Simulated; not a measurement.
# YC2: the cost of one run

Program: an electronic-structure code. Level of theory: DFT PBEsol, scalar-relativistic, plane waves, PAW. These are calculated values, not measurements.

3 further runs of the same task are left out: 3 set aside as unsound or not needed.

## Step 1: The system as given

It takes space group P6/mmm (No. 191, hexagonal). The conventional cell has a = 4.062 Å, b = 4.062 Å, c = 3.902 Å, α = 90.00°, β = 90.00°, γ = 120.00°. Y (site symmetry 6/mmm) is surrounded by 12 Si at 3.05 Å. Si (site symmetry -6m2) is surrounded by 3 Si at 2.35 Å and 6 Y at 3.05 Å.

Structure file:

```
CELL_PARAMETERS angstrom
4.06250 0.00000 0.00000
-2.03125 3.51822 0.00000
0.00000 0.00000 3.90238
ATOMIC_POSITIONS crystal
Y 0.00000 0.00000 0.00000
Si 0.33333 0.66667 0.50000
Si 0.66667 0.33333 0.50000
```

It is the result of an earlier relaxation at this level (volume 18.59 Å³/atom; gap on the mesh: none (metal)).

## Step 2: Swap Si → C

YC2 starts from the relaxed positions of YSi2, with all lengths scaled by 0.883, a guess from tabulated radii.

## Step 3: Quick check of gap, pressure and forces (YC2)

File input.yaml:

```yaml
crystal:
  lattice:
    - [3.5882159003, 0.0, 0.0]
    - [-1.7941079501, 3.1074861239, 0.0]
    - [0.0, 0.0, 3.4467932378]
  atoms:
    - { symbol: "Y", position: [0.0, 0.0, 0.0] }
    - { symbol: C, position: [0.3333333333, 0.6666666667, 0.5] }
    - { symbol: C, position: [0.6666666667, 0.3333333333, 0.5] }
basis:
  ecutwfc: 420
kpoints:
  mp_grid: { grid: [6, 6, 6] }
hamiltonian:
  xc: pbesol
scf:
  occupations: { method: gaussian, width: 0.1 }
output:
  forces: true
  stress: true
  eigenvalues: true
```

Run with:

```console
> dft run input.yaml --threads 1 --pin off --max-ram 2560MiB --backend cpu --events-out ev --progress --plain --runs-dir out
```

**Question.** How long does this run take on 1 thread of Arm Neoverse N1, shared host, and how much memory does it need?

About 1.8 s, with a peak of 0.28 GiB.
